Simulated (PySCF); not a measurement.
# C7H9N2−: runs on many settings, part 2 of 2

PySCF 2.14.0. Atoms count from 0. The steps go on from the part before.

## (4) Nuclear shieldings: CAM-B3LYP/pcSseg-1

What the job is given:

```
{"job": {"kind": "nmr", "xc": "CAM-B3LYP", "basis": "pcSseg-1", "pop": false, "scf": {"damp": 0.3}}, "charge": -1, "multiplicity": 1}
C     -2.040101    -1.495286    -0.100150
C     -1.750448    -0.030321    -0.053835
C     -0.530885     0.523360    -0.000856
C     -0.416067     2.029377     0.029444
C      0.729106    -0.188889     0.030242
C      2.021898     0.372694     0.032419
C      2.853991    -0.732079     0.076176
N      2.131026    -1.861476     0.100409
N      0.847555    -1.535750     0.072320
H     -1.091033    -2.029313    -0.074725
H     -2.589011    -1.753126    -1.010921
H     -2.655389    -1.797276     0.752133
H     -2.623632     0.621636    -0.068437
H      0.116419     2.352751     0.924743
H     -1.401989     2.497316     0.023646
H      0.141422     2.387444    -0.837247
H      2.311855     1.412273    -0.000635
H      3.936524    -0.767019     0.093616
```

Method: GIAO CAM-B3LYP/pcSseg-1 NMR shielding, non-relativistic, gas phase.

Log:

```text
damping 0.30 in the first 6 cycles
final grid: 148792 points
cycle   1  E = -381.3307277121  dE =  1.680e+00  |g| = 5.010e-01  |ddm| = 4.100e+00
cycle   2  E = -381.3982689971  dE = -6.754e-02  |g| = 2.544e-01  |ddm| = 1.060e+00
cycle   3  E = -381.4066331727  dE = -8.364e-03  |g| = 1.623e-01  |ddm| = 4.013e-01
cycle   4  E = -381.4092191361  dE = -2.586e-03  |g| = 1.301e-01  |ddm| = 2.916e-01
cycle   5  E = -381.4105779815  dE = -1.359e-03  |g| = 1.026e-01  |ddm| = 2.308e-01
cycle   6  E = -381.4071652194  dE =  3.413e-03  |g| = 1.618e-01  |ddm| = 2.558e-01
cycle   7  E = -381.3985280831  dE =  8.637e-03  |g| = 2.566e-01  |ddm| = 3.976e-01
cycle   8  E = -381.4129227625  dE = -1.439e-02  |g| = 2.333e-03  |ddm| = 2.362e-01
cycle   9  E = -381.4129232210  dE = -4.585e-07  |g| = 2.391e-03  |ddm| = 4.482e-03
cycle  10  E = -381.4129246082  dE = -1.387e-06  |g| = 3.039e-04  |ddm| = 2.263e-03
cycle  11  E = -381.4129246439  dE = -3.568e-08  |g| = 1.672e-04  |ddm| = 5.733e-04
cycle  12  E = -381.4129246560  dE = -1.208e-08  |g| = 6.191e-05  |ddm| = 3.724e-04
cycle  13  E = -381.4129246572  dE = -1.224e-09  |g| = 2.114e-05  |ddm| = 1.149e-04
cycle  14  E = -381.4129246573  dE = -1.316e-10  |g| = 4.476e-06  |ddm| = 3.782e-05
converged SCF energy = -381.4129246573

GIAO shielding tensors (ppm)
atom      isotropic    diamagn.    paramagn.     s11        s22        s33       span
  0 C      166.934     247.149     -80.215    149.458    169.141    182.204     32.746
  1 C       66.202     254.402    -188.199    -22.007     90.810    129.804    151.811
  2 C       43.920     257.246    -213.326    -74.656     51.026    155.391    230.048
  3 C      157.804     246.814     -89.010    131.860    157.493    184.060     52.200
  4 C       28.199     246.944    -218.746    -52.922     23.453    114.065    166.987
  5 C       80.044     255.665    -175.620     -5.527     89.253    156.406    161.933
  6 C       45.476     252.577    -207.101    -57.361     69.910    123.879    181.240
  7 N     -121.420     330.630    -452.051   -379.606   -162.029    177.373    556.979
  8 N     -115.516     329.411    -444.927   -372.815   -151.965    178.233    551.048
  9 H       23.638      29.616      -5.978     13.714     23.866     33.334     19.620
 10 H       30.687      29.615       1.072     26.550     28.944     36.568     10.019
 11 H       30.656      29.588       1.068     26.634     28.871     36.464      9.830
 12 H       26.970      34.106      -7.136     23.294     26.227     31.388      8.093
 13 H       29.529      30.777      -1.247     25.595     28.758     34.236      8.642
 14 H       30.530      30.981      -0.451     26.341     30.507     34.743      8.402
 15 H       29.465      30.824      -1.359     25.488     28.685     34.223      8.736
 16 H       25.927      34.531      -8.604     24.011     24.821     28.948      4.936
 17 H       24.623      31.247      -6.624     23.135     24.276     26.459      3.324
```

It took 44 s on 1 thread of Arm Neoverse V1, shared host; peak memory 1 GiB.

Key values: δ C4 156.9, C2 141.2, C6 139.6, C1 118.9, H17 7.15, H16 5.85 ppm.

## (5) Ultraviolet spectrum: X3LYP/def2-SVPD in acetonitrile

Settings changed since step 4:

```diff
@@ -1,2 +1,2 @@
-{"job": {"kind": "nmr", "xc": "CAM-B3LYP", "basis": "pcSseg-1", "pop": false, "scf": {"damp": 0.3}}, "charge": -1, "multiplicity": 1}
+{"job": {"kind": "uv", "xc": "X3LYP", "basis": "def2-SVPD", "solvent": "acetonitrile", "nstates": 12, "ntriplets": 5, "tda": true, "scf": {"damp": 0.1}}, "charge": -1, "multiplicity": 1}
 C     -2.040101    -1.495286    -0.100150
```

Method: TDA X3LYP/def2-SVPD, vertical, IEF-PCM acetonitrile (non-equilibrium linear response), core orbitals frozen in the response.

Log:

```text
damping 0.10 in the first 6 cycles
final grid: 148792 points
cycle   1  E = -381.2258220206  dE =  1.198e+00  |g| = 5.248e-01  |ddm| = 1.011e+01
cycle   2  E = -381.2543518335  dE = -2.853e-02  |g| = 4.639e-01  |ddm| = 5.185e+00
cycle   3  E = -381.2611925547  dE = -6.841e-03  |g| = 4.501e-01  |ddm| = 4.118e+00
cycle   4  E = -381.2476632128  dE =  1.353e-02  |g| = 5.140e-01  |ddm| = 4.733e+00
cycle   5  E = -381.1925210176  dE =  5.514e-02  |g| = 7.198e-01  |ddm| = 5.195e+00
cycle   6  E = -380.9006903202  dE =  2.918e-01  |g| = 1.300e+00  |ddm| = 1.278e+01
cycle   7  E = -379.9295614391  dE =  9.711e-01  |g| = 2.435e+00  |ddm| = 1.484e+01
cycle   8  E = -381.3074499040  dE = -1.378e+00  |g| = 1.311e-01  |ddm| = 4.909e+00
cycle   9  E = -381.3087423573  dE = -1.292e-03  |g| = 1.154e-01  |ddm| = 6.929e-01
cycle  10  E = -381.3121809931  dE = -3.439e-03  |g| = 2.003e-02  |ddm| = 3.535e-01
cycle  11  E = -381.3122710409  dE = -9.005e-05  |g| = 6.371e-03  |ddm| = 9.211e-02
cycle  12  E = -381.3122795892  dE = -8.548e-06  |g| = 2.418e-03  |ddm| = 2.084e-02
cycle  13  E = -381.3122809984  dE = -1.409e-06  |g| = 3.352e-04  |ddm| = 1.017e-02
cycle  14  E = -381.3122810351  dE = -3.675e-08  |g| = 2.080e-04  |ddm| = 2.943e-03
cycle  15  E = -381.3122810441  dE = -8.931e-09  |g| = 8.084e-05  |ddm| = 1.471e-03
cycle  16  E = -381.3122810457  dE = -1.633e-09  |g| = 2.038e-05  |ddm| = 2.283e-04
cycle  17  E = -381.3122810458  dE = -9.891e-11  |g| = 6.263e-06  |ddm| = 9.356e-05
converged SCF energy = -381.3122810458

Static polarisability (au): isotropic 153.450, principal 99.547 154.265 206.539

Singlet excitations
state   eV       nm        f      main configurations
  1   4.9625    249.8   0.00308   H-1->L 0.98
  2   5.0138    247.3   0.00008   H->L+1 0.98
  3   5.1150    242.4   0.53756   H->L 0.91
  4   5.5194    224.6   0.08171   H-2->L 0.87
  5   5.6098    221.0   0.00018   H->L+2 0.89, H->L+3 0.10
  6   5.7080    217.2   0.00066   H->L+3 0.87, H->L+2 0.09
  7   5.8513    211.9   0.01651   H-2->L+1 0.58, H-1->L+1 0.31
  8   5.8650    211.4   0.02019   H-1->L+1 0.62, H-2->L+1 0.29
  9   6.2578    198.1   0.01572   H->L+5 0.82, H->L+6 0.09
 10   6.3949    193.9   0.04674   H-1->L+2 0.44, H-1->L+3 0.24, H->L+4 0.20
 11   6.4363    192.6   0.02052   H->L+6 0.68, H-2->L+2 0.10, H-2->L+3 0.09
 12   6.4661    191.7   0.00992   H-1->L+4 0.60, H-2->L+3 0.16, H-2->L+2 0.09

Triplet excitations (Tamm-Dancoff, eV): 3.4010 4.4883 4.6169 4.9748 5.0687
```

Run time: 64 s. Hardware: 1 thread of Arm Neoverse V1, shared host; peak memory 1.1 GiB.

In short: HOMO -5.09 eV, LUMO 0.31 eV; lowest singlet 4.96 eV.

## (6) Excited states and response: CAM-B3LYP/3-21G

Settings changed since step 5:

```diff
@@ -1,2 +1,2 @@
-{"job": {"kind": "uv", "xc": "X3LYP", "basis": "def2-SVPD", "solvent": "acetonitrile", "nstates": 12, "ntriplets": 5, "tda": true, "scf": {"damp": 0.1}}, "charge": -1, "multiplicity": 1}
+{"job": {"kind": "uv", "xc": "CAM-B3LYP", "basis": "3-21G", "nstates": 1, "ntriplets": 2, "tda": true}, "charge": -1, "multiplicity": 1}
 C     -2.040101    -1.495286    -0.100150
```

Level: TDA CAM-B3LYP/3-21G, vertical, gas phase, core orbitals frozen in the response.

Log:

```text
coarse grid: 15312 points
cycle   1  E = -379.2320812520  dE =  1.602e+00  |g| = 4.339e-01  |ddm| = 4.650e+00
cycle   2  E = -379.2632685575  dE = -3.119e-02  |g| = 3.756e-01  |ddm| = 1.258e+00
cycle   3  E = -379.2940134628  dE = -3.074e-02  |g| = 9.991e-02  |ddm| = 6.200e-01
cycle   4  E = -379.2960961407  dE = -2.083e-03  |g| = 3.946e-02  |ddm| = 1.494e-01
cycle   5  E = -379.2964772141  dE = -3.811e-04  |g| = 6.846e-03  |ddm| = 6.972e-02
cycle   6  E = -379.2964894206  dE = -1.221e-05  |g| = 2.540e-03  |ddm| = 1.094e-02
cycle   7  E = -379.2964917814  dE = -2.361e-06  |g| = 1.015e-03  |ddm| = 4.600e-03
final grid: 148792 points
cycle   8  E = -379.3147269203  dE = -1.302e-05  |g| = 2.257e-03  |ddm| = 1.597e-02
cycle   9  E = -379.3147274334  dE = -5.131e-07  |g| = 1.935e-03  |ddm| = 5.029e-03
cycle  10  E = -379.3147283031  dE = -8.698e-07  |g| = 3.533e-04  |ddm| = 2.120e-03
cycle  11  E = -379.3147283335  dE = -3.033e-08  |g| = 1.393e-04  |ddm| = 5.627e-04
cycle  12  E = -379.3147283388  dE = -5.308e-09  |g| = 4.274e-05  |ddm| = 2.763e-04
cycle  13  E = -379.3147283392  dE = -4.695e-10  |g| = 1.247e-05  |ddm| = 7.252e-05
converged SCF energy = -379.3147283392

Static polarisability (au): isotropic 79.216, principal 37.193 79.785 120.670

Singlet excitations
state   eV       nm        f      main configurations
  1   4.8808    254.0   0.00511   H-1->L 0.94

Triplet excitations (Tamm-Dancoff, eV): 3.5130 4.2884
```

Wall time 11 s (1 thread of Arm Neoverse V1, shared host); peak memory 0.6 GiB.

This run: HOMO -1.71 eV, LUMO 6.22 eV; lowest singlet 4.88 eV.

## (7) Run by run: NMR shifts

Shifts (ppm) of some atoms, chosen among heavy atoms and hydrogens apart, means over like atoms, with basis size and wall time:

```
               run     C1     C5    C3   H17    H9     N7     N8  functions  time
       HF/pcSseg-1  116.9  101.3  25.4  7.48  3.39  399.4  398.6        198  24 s
CAM-B3LYP/pcSseg-1  118.9  105.1  27.3  7.15  3.45  390.8  384.9        198  44 s
```

## (8) Comparing the runs: electronic excitations

Excitations and ground-state properties, with basis size and wall time:

```csv
run,lowest singlet (eV),brightest (eV),f,gap (eV),α (Å³),functions,time
PBE0/def2-SVPD,4.27,4.72,0.256,5.16,16.44,252,75 s
X3LYP/def2-SVPD in acetonitrile,4.96,5.12,0.538,5.39,22.74,252,64 s
CAM-B3LYP/3-21G,4.88,4.88,0.005,7.93,11.74,99,11 s
```

## (9) Outcome

This closing draws on all 2 parts.

| quantity | value |
| --- | --- |
| ¹³C shifts against TMS (HF/pcSseg-1) | 155.5, 141.1, 139.8, 116.9, 101.3, 25.4, 16.7 ppm |
| ¹H shifts against TMS (HF/pcSseg-1, means over atoms taken as alike) | 7.48, 5.88, 4.75, 3.39, 1.95 ppm |
| ¹⁵N shifts against NH3 (HF/pcSseg-1) | 399.4, 398.6 ppm |
| lowest singlet (PBE0/def2-SVPD) | 4.27 eV (290 nm), f = 0.000 |
| brightest single state of those computed | state 3, 4.72 eV, f = 0.256 |
| lowest triplet | 3.25 eV |
| range of the shift of N8 | 384.9 to 398.6 ppm |
| range of the lowest singlet | 4.27 to 4.96 eV |

In words: Single values in the summary come from the first run of each kind that ended normally (HF/pcSseg-1; PBE0/def2-SVPD), which need not be the best level. NICS(1)zz of -35 ppm above the planar ring from C4 marks a diatropic (aromatic) ring current. The lowest singlet, at 4.27 eV, is HOMO→LUMO 0.98 and is dark; of the 12 states computed, the strongest absorption comes from state 3 at 4.72 eV. The lowest triplet lies 1.02 eV below the lowest singlet (triplets in Tamm-Dancoff, singlets in full TDDFT). The lowest singlet lies above −ε(HOMO); no detachment energy was computed, so the anion's states may not be bound. In ppm, N8 moves most: its shift spreads over 13.7 ppm, from 384.9 (CAM-B3LYP/pcSseg-1) to 398.6 (HF/pcSseg-1). The lowest singlet runs from 4.27 eV (PBE0/def2-SVPD) to 4.96 eV (X3LYP/def2-SVPD in acetonitrile), while the orbital gap spans 5.16 to 7.93 eV. The lowest state need not be the same one in every run. The runs solved for a few states only, so the brightest column depends on that window.
